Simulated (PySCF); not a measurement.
# SbF4⁻ with other numerical set-ups

The method stays; parts of the set-up, such as the basis or the Hamiltonian, are changed.

The runs use PySCF 2.14.0; method and basis as typed in the scripts.

2 further runs of the same task are left out: 2 that didn't finish. Runs told in other sessions of the task aren't counted.

**1. Where the work starts**

SbF4⁻: 5 atoms, charge -1, spin multiplicity 1.

Bond lengths: Sb1–F2 2.057 Å, Sb1–F3 2.057 Å, Sb1–F4 1.965 Å, Sb1–F5 1.965 Å. Angles: F2–Sb1–F3 166.5°, F2–Sb1–F4 85.6°, F2–Sb1–F5 85.6°, F3–Sb1–F4 85.6°, F3–Sb1–F5 85.6°, F4–Sb1–F5 98.0°.

Geometry (Å):

| atom | x (Å) | y (Å) | z (Å) |
| --- | --- | --- | --- |
| Sb1 | 0.00000 | 0.00000 | -0.29430 |
| F2 | 0.00000 | 2.04250 | -0.05170 |
| F3 | 0.00000 | -2.04250 | -0.05170 |
| F4 | 1.48290 | 0.00000 | 0.99520 |
| F5 | -1.48290 | 0.00000 | 0.99520 |

**2. The base run**

Input file input.py:

```python
from pyscf import gto, scf

mol = gto.M(
    atom='Sb 0 0 -0.2943; F 0 2.0425 -0.0517; F 0 -2.0425 -0.0517; F 1.4829 0 0.9952; F -1.4829 0 0.9952',
    basis='crenbl',
    ecp={'Sb': 'crenbl', 'F': 'crenbl'},
    charge=-1,
    spin=0,
    verbose=4,
)
mf = scf.RHF(mol)
mf.kernel()
mf.mulliken_pop()
mf.dip_moment()
print('orbital energies (hartree):', mf.mo_energy[..., max(0, mol.nelec[1]-3):mol.nelec[0]+3].round(4))
```

Launch:

```
$ OMP_NUM_THREADS=1 python input.py
```

The log of this run is left out.

Base result: E(SCF) = -176.346646 Eh, 10 cycles.

The dipole of an ion depends on the origin.

**3. Density fitting auto**

Run 1 changes density fitting: none → auto.

input.py, as its differences from that of step 2:

```diff
@@ -11,2 +11,3 @@
 mf = scf.RHF(mol)
+mf = mf.density_fit()
 mf.kernel()
```

Launch:

```
$ OMP_NUM_THREADS=1 python input.py
```

What it wrote:

```text
PySCF version 2.14.0

[INPUT] verbose = 4
[INPUT] num. atoms = 5
[INPUT] num. electrons = 44
[INPUT] charge = -1
[INPUT] spin (= nelec alpha-beta = 2S) = 0
[INPUT] symmetry False subgroup None
[INPUT] Mole.unit = angstrom
[INPUT] Symbol           X                Y                Z      unit          X                Y                Z       unit  Magmom
[INPUT]  1 Sb     0.000000000000   0.000000000000  -0.294300000000 AA    0.000000000000   0.000000000000  -0.556146398459 Bohr   0.0
[INPUT]  2 F      0.000000000000   2.042500000000  -0.051700000000 AA    0.000000000000   3.859765609424  -0.097698840640 Bohr   0.0
[INPUT]  3 F      0.000000000000  -2.042500000000  -0.051700000000 AA    0.000000000000  -3.859765609424  -0.097698840640 Bohr   0.0
[INPUT]  4 F      1.482900000000   0.000000000000   0.995200000000 AA    2.802274870118   0.000000000000   1.880655439167 Bohr   0.0
[INPUT]  5 F     -1.482900000000   0.000000000000   0.995200000000 AA   -2.802274870118   0.000000000000   1.880655439167 Bohr   0.0

nuclear repulsion = 163.624006990736
number of shells = 42
number of NR pGTOs = 96
number of NR cGTOs = 96
basis = crenbl
ecp = {'Sb': 'crenbl', 'F': 'crenbl'}

******** <class 'pyscf.df.df_jk.DFRHF'> ********
method = DFRHF
initial guess = minao
damping factor = 0
level_shift factor = 0
DIIS = <class 'pyscf.scf.diis.CDIIS'>
diis_start_cycle = 1
diis_space = 8
diis_damp = 0
SCF conv_tol = 1e-09
SCF conv_tol_grad = None
SCF max_cycles = 50
direct_scf = False
Set gradient conv threshold to 3.16228e-05
Initial guess from minao.
******** <class 'pyscf.df.df.DF'> ********
auxbasis = None
ETB for Sb: l = 0, exps = 0.2242 * 2^n , n = 0..2
ETB for Sb: l = 1, exps = 0.1910491036356884 * 2^n , n = 0..3
ETB for Sb: l = 2, exps = 0.1628 * 2^n , n = 0..4
ETB for Sb: l = 3, exps = 0.32213152593311944 * 2^n , n = 0..3
ETB for Sb: l = 4, exps = 0.6374 * 2^n , n = 0..3
ETB for F: l = 0, exps = 0.5132 * 2^n , n = 0..5
ETB for F: l = 1, exps = 0.5530526195580309 * 2^n , n = 0..5
ETB for F: l = 2, exps = 0.596 * 2^n , n = 0..5

WARN: Even tempered Gaussians are generated as DF auxbasis for  Sb F

init E= -146.981826461363
  HOMO = -0.718471137109822  LUMO = -0.372569371069669  gap/eV = 9.41247
cycle= 1 E= -176.25198735905  delta_E= -29.3  |g|= 1.52  |ddm|= 16.6
  HOMO = -0.146026602598765  LUMO = 0.273451364181902  gap/eV = 11.41458
cycle= 2 E= -176.480585651936  delta_E= -0.229  |g|= 0.598  |ddm|= 11.5
  HOMO = -0.223464543912812  LUMO = 0.244944197324998  gap/eV = 12.74605
cycle= 3 E= -176.521676969179  delta_E= -0.0411  |g|= 0.125  |ddm|= 0.791
  HOMO = -0.226439833061497  LUMO = 0.239949023833321  gap/eV = 12.69109
cycle= 4 E= -176.524148146684  delta_E= -0.00247  |g|= 0.0283  |ddm|= 0.189
  HOMO = -0.22717603233255  LUMO = 0.241002597932642  gap/eV = 12.73979
cycle= 5 E= -176.524362715547  delta_E= -0.000215  |g|= 0.00591  |ddm|= 0.228
  HOMO = -0.227181180047148  LUMO = 0.241174185260942  gap/eV = 12.74460
cycle= 6 E= -176.524398764977  delta_E= -3.6e-05  |g|= 0.00134  |ddm|= 0.122
  HOMO = -0.226978256166192  LUMO = 0.241302915354735  gap/eV = 12.74258
cycle= 7 E= -176.524400358031  delta_E= -1.59e-06  |g|= 0.000277  |ddm|= 0.0302
  HOMO = -0.2269384350211  LUMO = 0.241316839729367  gap/eV = 12.74188
cycle= 8 E= -176.52440039435  delta_E= -3.63e-08  |g|= 0.000118  |ddm|= 0.00297
  HOMO = -0.226937703608132  LUMO = 0.241318522658494  gap/eV = 12.74190
cycle= 9 E= -176.524400397634  delta_E= -3.28e-09  |g|= 2.43e-05  |ddm|= 0.000192
  HOMO = -0.226935675143869  LUMO = 0.241318144740045  gap/eV = 12.74184
cycle= 10 E= -176.524400397869  delta_E= -2.35e-10  |g|= 4.52e-06  |ddm|= 0.00018
  HOMO = -0.226935087074191  LUMO = 0.241318354408426  gap/eV = 12.74183
Extra cycle  E= -176.524400397877  delta_E= -7.96e-12  |g|= 1.86e-06  |ddm|= 2.7e-05
converged SCF energy = -176.524400397877
 ** Mulliken pop  **
pop of  0 Sb 5s          -2.16152
pop of  0 Sb 6s           2.67152
pop of  0 Sb 7s           1.26431
pop of  0 Sb 5px         -0.01505
pop of  0 Sb 5py         -0.01606
pop of  0 Sb 5pz         -0.02931
pop of  0 Sb 6px          0.25460
pop of  0 Sb 6py          0.29269
pop of  0 Sb 6pz          0.49223
pop of  0 Sb 7px          0.06495
pop of  0 Sb 7py          0.01602
pop of  0 Sb 7pz          0.23046
pop of  0 Sb 4dxy         0.47285
pop of  0 Sb 4dyz         0.47269
pop of  0 Sb 4dz^2        0.47453
pop of  0 Sb 4dxz         0.47584
pop of  0 Sb 4dx2-y2      0.47988
pop of  0 Sb 5dxy         0.92009
pop of  0 Sb 5dyz         0.92056
pop of  0 Sb 5dz^2        0.92234
pop of  0 Sb 5dxz         0.92600
pop of  0 Sb 5dx2-y2      0.93146
pop of  0 Sb 6dxy         0.52499
pop of  0 Sb 6dyz         0.52253
pop of  0 Sb 6dz^2        0.51968
pop of  0 Sb 6dxz         0.51767
pop of  0 Sb 6dx2-y2      0.51292
pop of  0 Sb 7dxy         0.11840
pop of  0 Sb 7dyz         0.11752
pop of  0 Sb 7dz^2        0.13441
pop of  0 Sb 7dxz         0.13448
pop of  0 Sb 7dx2-y2      0.17010
pop of  1 F 2s           -0.05727
pop of  1 F 3s            0.96943
pop of  1 F 4s            0.52372
pop of  1 F 5s            0.53976
pop of  1 F 2px           0.03522
pop of  1 F 2py           0.03175
pop of  1 F 2pz           0.03566
pop of  1 F 3px           0.36201
pop of  1 F 3py           0.32573
pop of  1 F 3pz           0.36647
pop of  1 F 4px           0.86226
pop of  1 F 4py           0.80770
pop of  1 F 4pz           0.87015
pop of  1 F 5px           0.70024
pop of  1 F 5py           0.63122
pop of  1 F 5pz           0.69621
pop of  2 F 2s           -0.05727
pop of  2 F 3s            0.96943
pop of  2 F 4s            0.52372
pop of  2 F 5s            0.53976
pop of  2 F 2px           0.03522
pop of  2 F 2py           0.03175
pop of  2 F 2pz           0.03566
pop of  2 F 3px           0.36201
pop of  2 F 3py           0.32573
pop of  2 F 3pz           0.36647
pop of  2 F 4px           0.86226
pop of  2 F 4py           0.80770
pop of  2 F 4pz           0.87015
pop of  2 F 5px           0.70024
pop of  2 F 5py           0.63122
pop of  2 F 5pz           0.69621
pop of  3 F 2s           -0.05745
pop of  3 F 3s            0.96911
pop of  3 F 4s            0.54051
pop of  3 F 5s            0.52521
pop of  3 F 2px           0.03262
pop of  3 F 2py           0.03632
pop of  3 F 2pz           0.03371
pop of  3 F 3px           0.33364
pop of  3 F 3py           0.37111
pop of  3 F 3pz           0.34520
pop of  3 F 4px           0.82518
pop of  3 F 4py           0.88788
pop of  3 F 4pz           0.84138
pop of  3 F 5px           0.63503
pop of  3 F 5py           0.66929
pop of  3 F 5pz           0.64408
pop of  4 F 2s           -0.05745
pop of  4 F 3s            0.96911
pop of  4 F 4s            0.54051
pop of  4 F 5s            0.52521
pop of  4 F 2px           0.03262
pop of  4 F 2py           0.03632
pop of  4 F 2pz           0.03371
pop of  4 F 3px           0.33364
pop of  4 F 3py           0.37111
pop of  4 F 3pz           0.34520
pop of  4 F 4px           0.82518
pop of  4 F 4py           0.88788
pop of  4 F 4pz           0.84138
pop of  4 F 5px           0.63503
pop of  4 F 5py           0.66929
pop of  4 F 5pz           0.64408
 ** Mulliken atomic charges  **
charge of    0Sb =      1.66618
charge of    1F =     -0.70026
charge of    2F =     -0.70026
charge of    3F =     -0.63283
charge of    4F =     -0.63283

WARN: System has nonzero charge -1; the dipole moment is origin-dependent.
Location of origin: [0. 0. 0.]

Dipole moment(X, Y, Z, Debye):  0.00000,  0.00000, -4.29074
orbital energies (hartree): [-0.3773 -0.3764 -0.2269  0.2413  0.3169  0.3347]
```

Wall time 2 s (1 thread of Arm Neoverse N1, shared host).

Outcome: E(SCF) = -176.524400 Eh (-4.8369 eV from the base), 10 cycles.

Fitting should move the energy by under a millihartree an atom: this set doesn't cover the cores, and the row isn't comparable.

**4. Sbkjc**

Run 2 changes basis set: crenbl → sbkjc. The core potential changes with it: totals don't compare.

input.py, as its differences from that of step 2:

```diff
@@ -4,4 +4,4 @@
     atom='Sb 0 0 -0.2943; F 0 2.0425 -0.0517; F 0 -2.0425 -0.0517; F 1.4829 0 0.9952; F -1.4829 0 0.9952',
-    basis='crenbl',
-    ecp={'Sb': 'crenbl', 'F': 'crenbl'},
+    basis='sbkjc',
+    ecp={'Sb': 'sbkjc', 'F': 'sbkjc'},
     charge=-1,
```

Launch:

```
$ OMP_NUM_THREADS=1 python input.py
```

What it wrote:

```text
[... 4 set-up lines left out, the same as in an earlier log ...]
[INPUT] num. electrons = 34
[... 11 set-up lines left out, the same as in an earlier log ...]
nuclear repulsion = 89.9061808554384
number of shells = 20
number of NR pGTOs = 84
number of NR cGTOs = 40
basis = sbkjc
ecp = {'Sb': 'sbkjc', 'F': 'sbkjc'}
[... 1 set-up line left out, the same as in an earlier log ...]
******** <class 'pyscf.scf.hf.RHF'> ********
method = RHF
[... 10 set-up lines left out, the same as in an earlier log ...]
direct_scf = True
direct_scf_tol = 1e-13
[... 2 set-up lines left out, the same as in an earlier log ...]
init E= -95.4710388072826
  HOMO = -0.0821445200153719  LUMO = 0.10650444207426  gap/eV = 5.13340
cycle= 1 E= -100.404418367368  delta_E= -4.93  |g|= 1.45  |ddm|= 5.24
  HOMO = -0.277611980041857  LUMO = 0.18850973659281  gap/eV = 12.68382
cycle= 2 E= -100.687960239795  delta_E= -0.284  |g|= 0.915  |ddm|=  1.6
  HOMO = -0.246708559542234  LUMO = 0.206833241769181  gap/eV = 12.34150
cycle= 3 E= -100.848998296032  delta_E= -0.161  |g|= 0.0437  |ddm|= 0.634
  HOMO = -0.249322399965535  LUMO = 0.21080864629219  gap/eV = 12.52080
cycle= 4 E= -100.849883873136  delta_E= -0.000886  |g|= 0.00683  |ddm|= 0.0919
  HOMO = -0.248787729810466  LUMO = 0.210676906440562  gap/eV = 12.50267
cycle= 5 E= -100.849922260606  delta_E= -3.84e-05  |g|= 0.00263  |ddm|= 0.0195
  HOMO = -0.248472430694779  LUMO = 0.210755778175337  gap/eV = 12.49624
cycle= 6 E= -100.849926073532  delta_E= -3.81e-06  |g|= 0.00114  |ddm|= 0.00522
  HOMO = -0.248462977535616  LUMO = 0.210858169531354  gap/eV = 12.49877
cycle= 7 E= -100.849926710892  delta_E= -6.37e-07  |g|= 0.00017  |ddm|= 0.00216
  HOMO = -0.248416080465813  LUMO = 0.210867937802477  gap/eV = 12.49775
cycle= 8 E= -100.849926734024  delta_E= -2.31e-08  |g|= 1.58e-05  |ddm|= 0.000553
  HOMO = -0.248419463462746  LUMO = 0.21086438859301  gap/eV = 12.49775
cycle= 9 E= -100.849926734219  delta_E= -1.95e-10  |g|= 2.72e-06  |ddm|= 5.35e-05
  HOMO = -0.248419382092548  LUMO = 0.210864630652154  gap/eV = 12.49775
Extra cycle  E= -100.849926734224  delta_E= -4.72e-12  |g|= 1.14e-06  |ddm|= 4.08e-06
converged SCF energy = -100.849926734224
 ** Mulliken pop  **
pop of  0 Sb 5s           1.58039
pop of  0 Sb 6s           0.28398
pop of  0 Sb 5px          0.28371
pop of  0 Sb 5py          0.36781
pop of  0 Sb 5pz          0.67293
pop of  0 Sb 6px          0.00630
pop of  0 Sb 6py         -0.01282
pop of  0 Sb 6pz          0.04626
pop of  1 F 2s            1.48010
pop of  1 F 3s            0.48646
pop of  1 F 2px           1.41401
pop of  1 F 2py           1.29612
pop of  1 F 2pz           1.42762
pop of  1 F 3px           0.55975
pop of  1 F 3py           0.50361
pop of  1 F 3pz           0.55226
pop of  2 F 2s            1.48010
pop of  2 F 3s            0.48646
pop of  2 F 2px           1.41401
pop of  2 F 2py           1.29612
pop of  2 F 2pz           1.42762
pop of  2 F 3px           0.55975
pop of  2 F 3py           0.50361
pop of  2 F 3pz           0.55226
pop of  3 F 2s            1.48552
pop of  3 F 3s            0.48816
pop of  3 F 2px           1.32755
pop of  3 F 2py           1.45238
pop of  3 F 2pz           1.36154
pop of  3 F 3px           0.50729
pop of  3 F 3py           0.52970
pop of  3 F 3pz           0.51365
pop of  4 F 2s            1.48552
pop of  4 F 3s            0.48816
pop of  4 F 2px           1.32755
pop of  4 F 2py           1.45238
pop of  4 F 2pz           1.36154
pop of  4 F 3px           0.50729
pop of  4 F 3py           0.52970
pop of  4 F 3pz           0.51365
 ** Mulliken atomic charges  **
charge of    0Sb =      1.77144
charge of    1F =     -0.71994
charge of    2F =     -0.71994
charge of    3F =     -0.66578
charge of    4F =     -0.66578

WARN: System has nonzero charge -1; the dipole moment is origin-dependent.
Location of origin: [0. 0. 0.]

Dipole moment(X, Y, Z, Debye):  0.00000, -0.00000, -4.64136
orbital energies (hartree): [-0.389  -0.3883 -0.2484  0.2109  0.2731  0.2924]
```

Run time: 1.2 s. Hardware: 1 thread of Arm Neoverse N1, shared host.

This run: E(SCF) = -100.849927 Eh, 9 cycles.

**5. Sto-3g (core potential off)**

Run 3 changes basis set: crenbl → sto-3g; core potential: on → off. The core potential changes with it: totals don't compare.

Input file input.py:

```python
from pyscf import gto, scf

mol = gto.M(
    atom='Sb 0 0 -0.2943; F 0 2.0425 -0.0517; F 0 -2.0425 -0.0517; F 1.4829 0 0.9952; F -1.4829 0 0.9952',
    basis='sto-3g',
    charge=-1,
    spin=0,
    verbose=4,
)
mf = scf.RHF(mol)
mf.kernel()
mf.analyze()
print('orbital energies (hartree):', mf.mo_energy[..., max(0, mol.nelec[1]-3):mol.nelec[0]+3].round(4))
```

Launch:

```
$ OMP_NUM_THREADS=1 python input.py
```

What it wrote:

```text
[... 4 set-up lines left out, the same as in an earlier log ...]
[INPUT] num. electrons = 88
[... 11 set-up lines left out, the same as in an earlier log ...]
nuclear repulsion = 571.068698532287
number of shells = 23
number of NR pGTOs = 141
number of NR cGTOs = 47
basis = sto-3g
ecp = {}
[... 17 set-up lines left out, the same as in an earlier log ...]
init E= -6624.07093985919
  HOMO = -0.596148062035296  LUMO = -0.288807010280275  gap/eV = 8.36318
cycle= 1 E= -6643.17799951343  delta_E= -19.1  |g|= 0.392  |ddm|=  2.8
  HOMO = 0.0795334564235314  LUMO = 0.501057654617261  gap/eV = 11.47026
cycle= 2 E= -6643.27453498735  delta_E= -0.0965  |g|= 0.0765  |ddm|= 0.973
  HOMO = 0.0703890215638019  LUMO = 0.532215438820741  gap/eV = 12.56694
cycle= 3 E= -6643.28007184863  delta_E= -0.00554  |g|= 0.0286  |ddm|= 0.232
  HOMO = 0.0707826714205552  LUMO = 0.535504840851952  gap/eV = 12.64573
cycle= 4 E= -6643.28112734708  delta_E= -0.00106  |g|= 0.00411  |ddm|= 0.14
  HOMO = 0.0718437843358761  LUMO = 0.536025060410639  gap/eV = 12.63102
cycle= 5 E= -6643.28114917891  delta_E= -2.18e-05  |g|= 0.0009  |ddm|= 0.0197
  HOMO = 0.0718532662415515  LUMO = 0.536092113739766  gap/eV = 12.63258
cycle= 6 E= -6643.28115021119  delta_E= -1.03e-06  |g|= 0.000177  |ddm|= 0.0039
  HOMO = 0.0718793822015932  LUMO = 0.536094336314291  gap/eV = 12.63193
cycle= 7 E= -6643.28115025105  delta_E= -3.99e-08  |g|= 4.72e-05  |ddm|= 0.000717
  HOMO = 0.0718744645199673  LUMO = 0.536097256060845  gap/eV = 12.63215
cycle= 8 E= -6643.28115025395  delta_E= -2.9e-09  |g|= 8.19e-06  |ddm|= 0.000213
  HOMO = 0.0718726662827065  LUMO = 0.536097673519658  gap/eV = 12.63221
cycle= 9 E= -6643.28115025399  delta_E= -3.64e-11  |g|= 1.04e-06  |ddm|= 3.37e-05
  HOMO = 0.0718730220677017  LUMO = 0.536097441493401  gap/eV = 12.63219
Extra cycle  E= -6643.281150254  delta_E= -1.27e-11  |g|= 4.04e-07  |ddm|= 2.6e-06
converged SCF energy = -6643.281150254
**** SCF Summaries ****
Total Energy =                       -6643.281150254001659
Nuclear Repulsion Energy =             571.068698532287499
One-electron Energy =               -10352.678477769532037
Two-electron Energy =                 3138.328628983242652
Two-electron Coulomb Energy =         3344.676616308737266
DFT Exchange-Correlation Energy =     -206.347987325494614
HOMO-LUMO gap [eV] =                    12.632189876903082
**** MO energy ****
MO #1   energy= -1073.64506106198  occ= 2
MO #2   energy= -161.049905966356  occ= 2
MO #3   energy= -152.6955997946    occ= 2
MO #4   energy= -152.695503327028  occ= 2
MO #5   energy= -152.695133723917  occ= 2
MO #6   energy= -31.3808051946403  occ= 2
MO #7   energy= -28.3448995247571  occ= 2
MO #8   energy= -28.3441342715803  occ= 2
MO #9   energy= -28.3425571318838  occ= 2
MO #10  energy= -25.53347092059    occ= 2
MO #11  energy= -25.5333015500494  occ= 2
MO #12  energy= -25.3946141297579  occ= 2
MO #13  energy= -25.3944174443265  occ= 2
MO #14  energy= -19.6869672794836  occ= 2
MO #15  energy= -19.6869069962485  occ= 2
MO #16  energy= -19.685306259546   occ= 2
MO #17  energy= -19.6848167255615  occ= 2
MO #18  energy= -19.684483378372   occ= 2
MO #19  energy= -5.20865651323021  occ= 2
MO #20  energy= -3.91006472469437  occ= 2
MO #21  energy= -3.90467563003768  occ= 2
MO #22  energy= -3.89975992979368  occ= 2
MO #23  energy= -1.174491748117    occ= 2
MO #24  energy= -1.17079447871517  occ= 2
MO #25  energy= -1.0937557920884   occ= 2
MO #26  energy= -1.07054497164553  occ= 2
MO #27  energy= -1.0597328975791   occ= 2
MO #28  energy= -1.05469089544615  occ= 2
MO #29  energy= -1.04908939954266  occ= 2
MO #30  energy= -1.04373792465402  occ= 2
MO #31  energy= -1.0251134473436   occ= 2
MO #32  energy= -0.338007257090368 occ= 2
MO #33  energy= -0.226453454654622 occ= 2
MO #34  energy= -0.222890648566326 occ= 2
MO #35  energy= -0.215195506355046 occ= 2
MO #36  energy= -0.183540932307787 occ= 2
MO #37  energy= -0.171438692489251 occ= 2
MO #38  energy= -0.131954907499049 occ= 2
MO #39  energy= -0.128863726695741 occ= 2
MO #40  energy= -0.0873912149016882 occ= 2
MO #41  energy= -0.0850341795468295 occ= 2
MO #42  energy= -0.0849036535506635 occ= 2
MO #43  energy= -0.0638159943387048 occ= 2
MO #44  energy= 0.0718730220677017 occ= 2
MO #45  energy= 0.536097441493401  occ= 0
MO #46  energy= 0.657518566214022  occ= 0
MO #47  energy= 0.66463055000083   occ= 0
 ** Mulliken pop on meta-lowdin orthogonal AOs  **
 ** Mulliken pop  **
pop of  0 Sb 1s           2.00000
pop of  0 Sb 2s           1.99999
pop of  0 Sb 3s           1.99991
pop of  0 Sb 4s           1.99983
pop of  0 Sb 5s           1.59997
pop of  0 Sb 2px          2.00000
pop of  0 Sb 2py          2.00000
pop of  0 Sb 2pz          2.00000
pop of  0 Sb 3px          1.99997
pop of  0 Sb 3py          1.99997
pop of  0 Sb 3pz          1.99998
pop of  0 Sb 4px          1.99959
pop of  0 Sb 4py          1.99967
pop of  0 Sb 4pz          1.99983
pop of  0 Sb 5px          0.66553
pop of  0 Sb 5py          0.76767
pop of  0 Sb 5pz          1.29494
pop of  0 Sb 3dxy         2.00000
pop of  0 Sb 3dyz         2.00000
pop of  0 Sb 3dz^2        2.00000
pop of  0 Sb 3dxz         2.00000
pop of  0 Sb 3dx2-y2      2.00000
pop of  0 Sb 4dxy         2.00000
pop of  0 Sb 4dyz         1.99987
pop of  0 Sb 4dz^2        1.99999
pop of  0 Sb 4dxz         1.99728
pop of  0 Sb 4dx2-y2      1.99995
pop of  1 F 1s            1.99998
pop of  1 F 2s            1.95012
pop of  1 F 2px           1.96267
pop of  1 F 2py           1.57002
pop of  1 F 2pz           1.98797
pop of  2 F 1s            1.99998
pop of  2 F 2s            1.95012
pop of  2 F 2px           1.96267
pop of  2 F 2py           1.57002
pop of  2 F 2pz           1.98797
pop of  3 F 1s            1.99998
pop of  3 F 2s            1.93390
pop of  3 F 2px           1.71395
pop of  3 F 2py           1.97600
pop of  3 F 2pz           1.74344
pop of  4 F 1s            1.99998
pop of  4 F 2s            1.93390
pop of  4 F 2px           1.71395
pop of  4 F 2py           1.97600
pop of  4 F 2pz           1.74344
 ** Mulliken atomic charges  **
charge of    0Sb =      0.67605
charge of    1F =     -0.47076
charge of    2F =     -0.47076
charge of    3F =     -0.36726
charge of    4F =     -0.36726

WARN: System has nonzero charge -1; the dipole moment is origin-dependent.
Location of origin: [0. 0. 0.]

Dipole moment(X, Y, Z, Debye): -0.00000, -0.00000, -1.18936
orbital energies (hartree): [-0.0849 -0.0638  0.0719  0.5361  0.6575  0.6646]
```

Run time: 1.7 s. Hardware: 1 thread of Arm Neoverse N1, shared host.

This run: E(SCF) = -6643.281150 Eh, 9 cycles.

No relativity is included for the heavy element.

**6. Comparison**

| run | E(SCF) (hartree) | from base (eV) | cycles | gap (eV) | functions |
| --- | --- | --- | --- | --- | --- |
| base | -176.346646 | 0 | 10 | 12.77 | 96 |
| density fitting auto | -176.524400 | -4.8369 | 10 | 12.74 | 96 |
| sbkjc | -100.849927 | not comparable | 9 | 12.50 | 40 |
| sto-3g (core potential off) | -6643.281150 | not comparable | 9 | 12.63 | 47 |

Wall time on 1 thread of Arm Neoverse N1, shared host, start-up included: base 2.3 s; density fitting auto 2 s; sbkjc 1.2 s; sto-3g (core potential off) 1.7 s.

What this shows: Total energies from different bases, Hamiltonians or methods carry different errors, so properties are taken as differences within one set-up.
